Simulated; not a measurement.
**H₂ on a two-dimensional sheet of CdTe of the honeycomb type: a line through a two-coordinate scan**

Aim: follow the energy of H₂ on a two-dimensional sheet of CdTe of the honeycomb type (2 atoms of substrate and one adsorbate in a 1 × 1 cell) along one coordinate, height of the H2 axis above the plane of Cd1, with the other held at distance H3-H4 = 0.750 Å.

Computed with an electronic-structure code (DFT PBE+D3(BJ), scalar-relativistic, plane waves, PAW, unless a step's input says otherwise).

26 further runs of the same task are left out: 26 set aside as unsound or not needed. Runs told in other sessions of the task aren't counted.

## (1) The system as given

Symmetry: Cm, No. 8, monoclinic system. The conventional cell has a = 8.105 Å, b = 4.680 Å, c = 18.530 Å, α = 90.00°, β = 90.00°, γ = 90.00°. Cd (site symmetry m) is surrounded by 3 H at 2.37 to 2.57 Å and 3 Te at 2.75 Å. Te (site symmetry m) is surrounded by 3 H at 2.52 to 2.72 Å and 3 Cd at 2.75 Å. H (site symmetry m) has 1 H at 0.75 Å in its first shell of neighbours.

As a file:

```
CELL_PARAMETERS angstrom
4.67955 0.00000 0.00000
-2.33977 4.05261 0.00000
0.00000 0.00000 18.52995
ATOMIC_POSITIONS crystal
Cd 0.33333 0.66667 0.24447
Te 0.66667 0.33333 0.21587
H 0.95373 0.04627 0.26875
H 0.04627 0.95373 0.26875
```

This is the geometry of the first run shown, built on a cell relaxed beforehand with the same method.

## (2) Plan of the line

Atoms count from 1 in the order of the input.

H2 lies flat over one site of a rigid substrate while its bond length and height are varied.

- distance H3-H4: 8 values from 0.650 to 2.650 Å
- height of the H2 axis above the plane of Cd1: 9 values from 0.45 to 3.60 Å

Nothing else is relaxed. Points are written as (first, second).

## (3) Point (0.750 Å, 0.45 Å)

A dipole layer in the vacuum cancels the field that periodic copies would set up if the slab's two faces differ.

Contents of input.yaml:

```yaml
crystal:
  lattice:
    - [4.6795477151, 0.0, 0.0]
    - [-2.3397738575, 4.0526071995, 0.0]
    - [0.0, 0.0, 18.5299487853]
  atoms:
    - { symbol: Cd, position: [0.3333333333, 0.6666666667, 0.2444663414] }
    - { symbol: Te, position: [0.6666666667, 0.3333333333, 0.2158667596] }
    - { symbol: H, position: [-0.0462665121, 0.0462665121, 0.2687513518] }
    - { symbol: H, position: [0.0462665121, -0.0462665121, 0.2687513518] }
basis:
  ecutwfc: 420
kpoints:
  mp_grid: { grid: [6, 6, 1] }
hamiltonian:
  xc: pbe
  pseudopotentials: { kind: paw, paw: { folder: soft_1 } }
  dispersion: d3bj
scf:
  occupations: { method: gaussian, width: 0.05 }
output:
  forces: true
  eigenvalues: true
efield:
  axis: 3
  dipole_correction: true
  ramp_width: 0.04
```

Launch:

```console
$ dft run input.yaml --threads 1 --pin off --max-ram 3072MiB --backend cpu --events-out ev --progress --plain --runs-dir out
```

The program printed, cut to the lines that bear on the results:

```text
Warning: RAYON_NUM_THREADS=1 ignored (pool sized by the plan → 1); use --threads N
[...]
Pseudopotentials: kind: paw
Pseudopotential: Cd, paw, valence charge 20, recommended cutoff 420 eV (normal), <dir>
Pseudopotential: Te, paw, valence charge 16, recommended cutoff 420 eV (normal), <dir>
Pseudopotential: H, paw, valence charge 1, recommended cutoff 420 eV (normal), <dir>
Functional definition: PBE
[...]
Crystal: 4 atoms, lattice volume = 351.409 Å³
Basis set: ecut = 420 eV, 6823 PW (Γ), exchange–correlation on 64×64×250 points (8 copies of the dense FFT grid, shifted against one another)
Bands: 23, of which v1, the nominal top of the filled ones, is band 19 counted from 1 (18 counted from 0)
Symmetry: 2 space group operations
Space group: Cm (ITA 8), of the structure as read, at distance tolerance 7.1e-5 Å
k-points: 13 of 36 (time reversal used)
[...]
SCF iter   1: F=—  HF=-15267.500530 eV  |F-HF|=—  |Δ(HF+E_count)|=         —  Δρ=2.71e-2  dr2=2.93e0  ethr=3.10e-3  p=0.000 e·Å  D=3.24e-6 V/Å  ΔV_dip=-0.00 eV  dr2_dipole=2.16e-2  V_vac-E_F(+/−)=4.94/4.94 eV  ⟨swp⟩=10.8  Hψ=1870  notcnv=0
[...]
SCF iter   9: F=-15266.397722 eV  HF=-15266.397722 eV  |F-HF|=1.09e-9  |Δ(HF+E_count)|=   1.65e-8  Δρ=8.47e-7  dr2=3.00e-9  ethr=2.63e-10  p=0.092 e·Å  D=4.76e-2 V/Å  ΔV_dip=-0.88 eV  dr2_dipole=8.73e-12  V_vac-E_F(+/−)=4.05/4.93 eV  ⟨swp⟩=9.8  Hψ=1598  notcnv=0
[...]
SCF converged after 9 iterations
Free energy (F): -15266.397722 eV
[...]
E sigma→0 (E₀):  -15266.397722 eV
Fermi energy:    -1.967350 eV
Dipole field:    D = 0.047593 V/Å  (p = 0.092426 e·Å, saw-weighted, corrected)
Work function:   Φ+ = 4.0464 eV   Φ− = 4.9282 eV
Levels:          The Fermi level and band energies are counted from a zero that moves with the ramp; work functions are not
[...]
--- Forces (eV/Å), atoms counted from 1 ---
  atom   1  Cd     0.09902891    -0.05717437    -0.32660569
  atom   2  Te    -0.00097410     0.00056240    -0.25284792
  atom   3  H     -0.19431706     0.11218901     0.28781017
  atom   4  H      0.09626148    -0.05557659     0.29165862
[...]
--- Band table (eV; the first three rows and the last of 13) ---
  k-point 0: bands = ["-104.7114", "-65.8149", "-65.7478", "-65.7439", "-38.3015", "-38.3014", "-38.1951", "-38.1945", "-38.1671", "-13.5699", "-10.9146", "-10.8783", "-10.5942", "-10.5926", "-10.4175", "-8.3955", "-3.5332", "-2.9423", "-2.9255", "-1.0092", "0.8656", "1.0258", "1.9277"]
[...]
```

Wall time 11 s (1 thread of Intel Xeon Platinum 8259CL at 2.50GHz (Skylake/Cascade Lake), shared host); peak memory 0.53 GiB.

This gives gap on the mesh 1.92 eV; ionisation potential 5.00 eV (top face), 5.89 eV (bottom face); electron affinity 3.09 eV (top face), 3.97 eV (bottom face); dipole along +c 0.092 e·Å per cell.

## (4) Point (0.750 Å, 0.77 Å)

input.yaml, as its differences from that of step 3:

```diff
@@ -8,4 +8,4 @@
     - { symbol: Te, position: [0.6666666667, 0.3333333333, 0.2158667596] }
-    - { symbol: H, position: [-0.0462665121, 0.0462665121, 0.2687513518] }
-    - { symbol: H, position: [0.0462665121, -0.0462665121, 0.2687513518] }
+    - { symbol: H, position: [-0.0462665121, 0.0462665121, 0.2860206926] }
+    - { symbol: H, position: [0.0462665121, -0.0462665121, 0.2860206926] }
 basis:
@@ -23,2 +23,6 @@
   eigenvalues: true
+  write_density: true
+  write_potential: true
+  elf: true
+  volumetric_format: npy
 efield:
```

Launch:

```console
$ dft run input.yaml --threads 1 --pin off --max-ram 3072MiB --backend cpu --events-out ev --progress --plain --runs-dir out
```

The program printed:

```text
[... 38 lines left out ...]
SCF 1 converged in 9 iterations: F = -15266.592415 eV  dr2 = 2.32e-9
SCF converged after 9 iterations
Free energy (F): -15266.592415 eV
Harris-Foulkes:  -15266.592415 eV  (|F-HF|=2.01e-9)
Internal energy: -15266.592415 eV  (E = F + TS)
E sigma→0 (E₀):  -15266.592415 eV
Fermi energy:    -2.012843 eV
Dipole field:    D = 0.048152 V/Å  (p = 0.093511 e·Å, saw-weighted, corrected)
Work function:   Φ+ = 4.0987 eV   Φ− = 4.9910 eV
Levels:          The Fermi level and band energies are counted from a zero that moves with the ramp; work functions are not
--- Per-component energies (eV) ---
  E_band       = -1161.789252
  E_kinetic    = 641.472567
  E_local      = -21953.545176  (includes V_loc(G=0)·N_el)
  E_nonlocal   = 187.716674
  E_hartree    = 10620.117328
  E_xc         = -296.630429
  E_vxc        = -320.663792  (∫ρ·V_xc dr)
  E_paw        = -8773.222202  (= ΣΔE_a)
  E_vpaw       = -957.559651  (= ΣTr[D̂ρ^β])
  E_aug_tail   = -0.001561  (compensation charges beyond the density's cutoff)
  E_efield     = 0.002251  (sawtooth field / dipole correction)
  E_vefield    = 0.558256  (∫n·V_field dr)
  E_ewald      = 4307.936415
  E_disp       = -0.438283  (pairwise vdW)
  E_smearing   = -0.000000  (= −TS)
  E_closure    = -0.000000  (closes the sum)
  Σ components = -15266.592415   (vs F -15266.592415, Δ=0.00e0)
--- Forces (eV/Å), atoms counted from 1 ---
  atom   1  Cd     0.07279861    -0.04203030    -0.33924832
  atom   2  Te     0.03147508    -0.01817215    -0.27244110
  atom   3  H     -0.21607063     0.12474844     0.30024356
  atom   4  H      0.11179522    -0.06454500     0.31145579
  max |Σ_I F_I| component: 9.93e-6 eV/Å
--- Band table (eV; the first three rows and the last of 13) ---
  k-point 0: bands = ["-104.7379", "-65.8412", "-65.7729", "-65.7704", "-38.3097", "-38.3095", "-38.2003", "-38.1999", "-38.1712", "-13.4428", "-10.9206", "-10.8933", "-10.6172", "-10.6170", "-10.4403", "-8.5482", "-3.3832", "-2.9033", "-2.8981", "-1.1277", "1.0590", "1.1413", "2.0436"]
  k-point 1: bands = ["-104.7379", "-65.8412", "-65.7729", "-65.7704", "-38.3098", "-38.3095", "-38.2003", "-38.1999", "-38.1711", "-13.3218", "-10.9476", "-10.8771", "-10.6323", "-10.6177", "-10.4234", "-8.5088", "-4.1649", "-3.3509", "-3.3091", "-0.3605", "1.2114", "1.9692", "2.3579"]
  k-point 2: bands = ["-104.7379", "-65.8412", "-65.7729", "-65.7704", "-38.3100", "-38.3094", "-38.2004", "-38.2000", "-38.1710", "-13.0721", "-10.9050", "-10.8091", "-10.6558", "-10.6164", "-10.4316", "-8.6300", "-5.4096", "-3.9464", "-3.2535", "-0.2615", "1.7534", "2.5608", "3.2596"]
  k-point 12: bands = ["-104.7379", "-65.8412", "-65.7729", "-65.7704", "-38.3100", "-38.3095", "-38.2003", "-38.2001", "-38.1709", "-12.9550", "-10.7628", "-10.7313", "-10.6530", "-10.6158", "-10.5309", "-8.8105", "-5.8937", "-4.0732", "-3.2567", "-0.5425", "1.8260", "3.2813", "3.8609"]
```

It took 12 s on 1 thread of Intel Xeon Platinum 8259CL at 2.50GHz (Skylake/Cascade Lake), shared host; peak memory 0.55 GiB.

This gives gap on the mesh 1.77 eV; ionisation potential 4.98 eV (top face), 5.88 eV (bottom face); electron affinity 3.21 eV (top face), 4.11 eV (bottom face); dipole along +c 0.094 e·Å per cell.

Plane-averaged electrostatic potential energy of an electron across the slab, counted from the valence-band top:

(z (Å), V (eV)): (0.00, 5.88), (0.30, 5.88), (0.59, 5.87), (0.89, 5.87), (1.19, 5.86), (1.48, 5.83), (1.78, 5.77), (2.08, 5.64), (2.37, 5.34), (2.67, 4.69), (2.96, 3.23), (3.26, 0.00), (3.56, -2.91), (3.85, -4.60), (4.15, -6.32), (4.45, -7.58), (4.74, -5.83), (5.04, -3.08), (5.34, -0.99), (5.63, 2.26), (5.93, 3.93), (6.23, 4.55), (6.52, 4.80), (6.82, 4.91), (7.12, 4.95), (7.41, 4.97), (7.71, 4.98), (8.00, 4.98), (8.30, 4.98), (8.60, 4.98), (8.89, 4.98), (9.19, 4.98), (9.49, 4.98), (9.78, 4.98), (10.08, 4.98), (10.38, 4.98), (10.67, 4.98), (10.97, 4.98), (11.27, 4.98)

The maps below are laid out on this run's own conventional cell (a, b, c = 8.105, 4.680, 18.530 Å).

Density in a lattice plane of the grid's cell (edges 8.11 and 18.53 Å, at 0.000 of the third edge), which holds Cd and Te and H.

Values in e/Å³, 12 rows by 6 columns:
```
 0.00  0.00  0.00  0.00  0.00  0.00
 0.00  0.00  0.00  0.00  0.00  0.00
 0.00  0.00  0.00  0.00  0.00  0.00
 0.00  0.00  0.00  0.00  0.00  0.00
 0.00  0.00  0.00  0.00  0.00  0.00
 0.00  0.00  0.00  0.00  0.00  0.00
 0.00  0.00  0.00  0.00  0.00  0.00
 0.13  0.02  0.04  0.02  0.02  0.02
 0.30  0.15 24.33  0.32  3.57  0.17
 0.01  0.03  0.08  0.12  0.85  0.09
 0.00  0.00  0.00  0.00  0.01  0.00
 0.00  0.00  0.00  0.00  0.00  0.00
```
Columns run along the first of these edges and rows up along the second, over one cell in 6 and 12 even steps from the bottom left corner. Atoms in the plane (fractional): Cd at (0.33, 0.24), Te at (0.67, 0.22), H at (0.95, 0.29), H at (0.05, 0.29).

ELF in the same plane.

Ten even steps from '0' (0.00) to '9' (1.00):
```
0000000000
0000000000
0000000000
0000000000
0000000000
0000000000
0000000000
0000000000
0000000000
0000000000
0000000000
0000000000
8200002202
9912227729
9228444252
0013262051
0000057771
0000015630
0000001100
0000000000
```
Columns run along the first of these edges and rows up along the second, over one cell in 10 and 20 even steps from the bottom left corner. Atoms in the plane (fractional): Cd at (0.33, 0.24), Te at (0.67, 0.22), H at (0.95, 0.29), H at (0.05, 0.29).

Both are smooth fields of the valence electrons: close to the nuclei they are not physical.

Outside the cores ELF peaks at 1.00 at H; 0.85 beside Te, off the lines to its neighbours, 1.4 Å from Te.

## (5) Point (0.750 Å, 1.41 Å)

input.yaml, as its differences from that of step 4:

```diff
@@ -8,4 +8,4 @@
     - { symbol: Te, position: [0.6666666667, 0.3333333333, 0.2158667596] }
-    - { symbol: H, position: [-0.0462665121, 0.0462665121, 0.2860206926] }
-    - { symbol: H, position: [0.0462665121, -0.0462665121, 0.2860206926] }
+    - { symbol: H, position: [-0.0462665121, 0.0462665121, 0.3205593741] }
+    - { symbol: H, position: [0.0462665121, -0.0462665121, 0.3205593741] }
 basis:
@@ -23,6 +23,2 @@
   eigenvalues: true
-  write_density: true
-  write_potential: true
-  elf: true
-  volumetric_format: npy
 efield:
```

Launch:

```console
$ dft run input.yaml --threads 1 --pin off --max-ram 3072MiB --backend cpu --events-out ev --progress --plain --runs-dir out
```

The program printed, cut to the lines that bear on the results:

```text
[...]
SCF converged after 8 iterations
Free energy (F): -15266.921492 eV
[...]
E sigma→0 (E₀):  -15266.921492 eV
Fermi energy:    -2.115540 eV
Dipole field:    D = 0.045183 V/Å  (p = 0.087746 e·Å, saw-weighted, corrected)
Work function:   Φ+ = 4.2504 eV   Φ− = 5.0876 eV
Levels:          The Fermi level and band energies are counted from a zero that moves with the ramp; work functions are not
[...]
--- Forces (eV/Å), atoms counted from 1 ---
  atom   1  Cd     0.03277560    -0.01892300    -0.21392322
  atom   2  Te     0.04011955    -0.02316303    -0.16747844
  atom   3  H     -0.17310287     0.09994099     0.18382751
  atom   4  H      0.10020855    -0.05785543     0.19759915
[...]
--- Band table (eV; the first three rows and the last of 13) ---
  k-point 0: bands = ["-104.7448", "-65.8490", "-65.7772", "-65.7768", "-38.3304", "-38.3301", "-38.2188", "-38.2183", "-38.1893", "-13.2671", "-10.8941", "-10.8840", "-10.6206", "-10.6199", "-10.4523", "-8.5788", "-3.5132", "-2.8573", "-2.8551", "-1.3764", "1.4145", "1.7772", "2.2920"]
[...]
```

It took 11 s on 1 thread of Intel Xeon Platinum 8259CL at 2.50GHz (Skylake/Cascade Lake), shared host; peak memory 0.51 GiB.

From the log: gap on the mesh 1.48 eV; ionisation potential 4.99 eV (top face), 5.83 eV (bottom face); electron affinity 3.51 eV (top face), 4.35 eV (bottom face); dipole along +c 0.088 e·Å per cell.

## (6) Grid point (0.750 Å, 1.73 Å)

input.yaml, as its differences from that of step 5:

```diff
@@ -8,4 +8,4 @@
     - { symbol: Te, position: [0.6666666667, 0.3333333333, 0.2158667596] }
-    - { symbol: H, position: [-0.0462665121, 0.0462665121, 0.3205593741] }
-    - { symbol: H, position: [0.0462665121, -0.0462665121, 0.3205593741] }
+    - { symbol: H, position: [-0.0462665121, 0.0462665121, 0.3378287149] }
+    - { symbol: H, position: [0.0462665121, -0.0462665121, 0.3378287149] }
 basis:
@@ -23,2 +23,6 @@
   eigenvalues: true
+  write_density: true
+  write_potential: true
+  elf: true
+  volumetric_format: npy
 efield:
```

Launch:

```console
$ dft run input.yaml --threads 1 --pin off --max-ram 3072MiB --backend cpu --events-out ev --progress --plain --runs-dir out
```

The program printed:

```text
[... 36 lines left out ...]
SCF 1 converged in 8 iterations: F = -15267.020422 eV  dr2 = 8.92e-8
WARN: The output density's exchange-correlation potential varies sharply where the density is thin. Do not read a vacuum level from v_tot or v_xc, or from such a field of the output density. On a cell that repeats whose density bears no net charge and no dipole along the vacuum's axis use v_es (v_loc + v_h of the components); under efield.dipole_correction with no amplitude use v_es + v_field, which holds any external_charges[].barrier, or the levels of the report's work_function block, which leave it out; under a non-zero efield.amplitude the vacuum is tilted and has no level; on a cell that repeats and bears such a dipole with no correction it is tilted too, and efield.dipole_correction with no amplitude gives each side of its ramp a level where efield: is served; in a cell that repeats whose density bears a net charge (total_charge, or a fill off its count) it is curved and has none; of a slab under crystal.periodic whose density bears no net charge use v_es, which has a level on each side, short of where the two are joined; of another it falls or rises all the way out and has none; of a slab beside external_charges read slab_vacuum_level instead, which it has where they leave it neutral. The grid or the basis barely resolves most such structure, and the values can differ between equally converged runs; as a rule a tighter scf.convergence.dr2_threshold does not remove it. Where the density itself ripples (under the LDA too) a higher basis.ecutwfc lessens it. The files hold the spikes' plane waves up to the density's cutoff. Files: v_tot_of_output_density and the like, and their columns of v_z.tsv (output.write_potential); v_xc_of_output_density and the like, and their columns of v_comp_z.tsv (output.write_potential_components). Measured: with its Gaussian average of σ = 0.25 Å subtracted twice, the exchange-correlation potential is over 0.1 eV at 4 of the grid points where the equally averaged density (valence and model cores) is under 1e-3 e/Å³, and 0.193 eV at the most among them, at an averaged density of 3.8e-7 e/Å³. See output.write_potential in the manual, Limitations
SCF converged after 8 iterations
Free energy (F): -15267.020422 eV
Harris-Foulkes:  -15267.020422 eV  (|F-HF|=3.81e-8)
Internal energy: -15267.020422 eV  (E = F + TS)
E sigma→0 (E₀):  -15267.020422 eV
Fermi energy:    -2.139700 eV
Dipole field:    D = 0.043403 V/Å  (p = 0.084289 e·Å, saw-weighted, corrected)
Work function:   Φ+ = 4.2985 eV   Φ− = 5.1028 eV
Levels:          The Fermi level and band energies are counted from a zero that moves with the ramp; work functions are not
--- Per-component energies (eV) ---
  E_band       = -1161.441668
  E_kinetic    = 639.408785
  E_local      = -21555.343112  (includes V_loc(G=0)·N_el)
  E_nonlocal   = 187.613782
  E_hartree    = 10421.378124
  E_xc         = -295.729139
  E_vxc        = -319.414323  (∫ρ·V_xc dr)
  E_paw        = -8773.271448  (= ΣΔE_a)
  E_vpaw       = -957.675258  (= ΣTr[D̂ρ^β])
  E_aug_tail   = -0.001564  (compensation charges beyond the density's cutoff)
  E_efield     = 0.001829  (sawtooth field / dipole correction)
  E_vefield    = 1.211135  (∫n·V_field dr)
  E_ewald      = 4109.332634
  E_disp       = -0.410315  (pairwise vdW)
  E_smearing   = -0.000000  (= −TS)
  E_closure    = -0.000000  (closes the sum)
  Σ components = -15267.020422   (vs F -15267.020422, Δ=0.00e0)
--- Forces (eV/Å), atoms counted from 1 ---
  atom   1  Cd     0.02151439    -0.01242134    -0.14047897
  atom   2  Te     0.03137245    -0.01811289    -0.09955728
  atom   3  H     -0.13481859     0.07783755     0.11435967
  atom   4  H      0.08193535    -0.04730540     0.12572155
  max |Σ_I F_I| component: 4.50e-5 eV/Å
--- Band table (eV; the first three rows and the last of 13) ---
  k-point 0: bands = ["-104.7317", "-65.8361", "-65.7635", "-65.7634", "-38.3354", "-38.3351", "-38.2250", "-38.2245", "-38.1961", "-13.2227", "-10.8727", "-10.8673", "-10.6056", "-10.6046", "-10.4408", "-8.5093", "-3.6860", "-2.8407", "-2.8381", "-1.4417", "1.5972", "2.0568", "2.3951"]
  k-point 1: bands = ["-104.7317", "-65.8361", "-65.7635", "-65.7634", "-38.3355", "-38.3351", "-38.2251", "-38.2245", "-38.1961", "-13.1438", "-10.8449", "-10.8392", "-10.6202", "-10.6052", "-10.4097", "-8.4593", "-4.3172", "-3.5114", "-3.1782", "-0.3588", "1.5195", "2.2748", "2.6708"]
  k-point 2: bands = ["-104.7317", "-65.8361", "-65.7635", "-65.7634", "-38.3357", "-38.3350", "-38.2251", "-38.2245", "-38.1959", "-12.9886", "-10.7798", "-10.7583", "-10.6420", "-10.6036", "-10.3103", "-8.4094", "-5.7600", "-3.7322", "-3.3391", "-0.2369", "1.4040", "2.5654", "3.2548"]
  k-point 12: bands = ["-104.7317", "-65.8361", "-65.7635", "-65.7634", "-38.3356", "-38.3352", "-38.2250", "-38.2246", "-38.1958", "-12.9154", "-10.7452", "-10.7097", "-10.6421", "-10.6026", "-10.2157", "-8.4106", "-6.3555", "-3.9454", "-3.2638", "-0.5333", "1.0244", "2.8830", "3.8931"]
```

It took 12 s on 1 thread of Intel Xeon Platinum 8259CL at 2.50GHz (Skylake/Cascade Lake), shared host; peak memory 0.54 GiB.

Read from this run: gap on the mesh 1.40 eV; ionisation potential 5.00 eV (top face), 5.80 eV (bottom face); electron affinity 3.60 eV (top face), 4.40 eV (bottom face); dipole along +c 0.084 e·Å per cell.

The maps below are laid out on this run's own conventional cell (a, b, c = 8.105, 4.680, 18.530 Å).

Density in a lattice plane of the grid's cell (edges 8.11 and 18.53 Å, at 0.000 of the third edge), which holds Cd and Te and H.

Ten even steps from ' ' (0.00 e/Å³) to '@' (17.64 e/Å³):
```
                    
                    
                    
                    
                    
                    
                    
                    
                    
                    
                    
                    
                    
                    
      @@==    ..    
            ::++    
                    
                    
                    
                    
```
Columns run along the first of these edges and rows up along the second, over one cell in 10 and 20 even steps from the bottom left corner. Atoms in the plane (fractional): Cd at (0.33, 0.24), Te at (0.67, 0.22), H at (0.95, 0.34), H at (0.05, 0.34).

ELF in the same plane.

Values, 12 rows by 6 columns:
```
0.00 0.00 0.00 0.00 0.00 0.00
0.00 0.00 0.00 0.00 0.00 0.00
0.00 0.00 0.00 0.00 0.00 0.00
0.00 0.00 0.00 0.00 0.00 0.00
0.00 0.00 0.00 0.00 0.00 0.00
0.00 0.00 0.00 0.00 0.00 0.00
0.98 0.06 0.00 0.00 0.00 0.05
0.99 0.13 0.13 0.10 0.42 0.14
0.01 0.19 0.95 0.42 0.22 0.53
0.00 0.06 0.15 0.58 0.55 0.62
0.00 0.00 0.00 0.10 0.51 0.13
0.00 0.00 0.00 0.00 0.01 0.00
```
Columns run along the first of these edges and rows up along the second, over one cell in 6 and 12 even steps from the bottom left corner. Atoms in the plane (fractional): Cd at (0.33, 0.24), Te at (0.67, 0.22), H at (0.95, 0.34), H at (0.05, 0.34).

Both are smooth fields of the valence electrons: close to the nuclei they are not physical.

Maxima of ELF outside the ion cores: 1.00 at H; 0.85 beside Te, off the lines to its neighbours, 1.4 Å from Te.

(Part 1 of 2 ends here.)
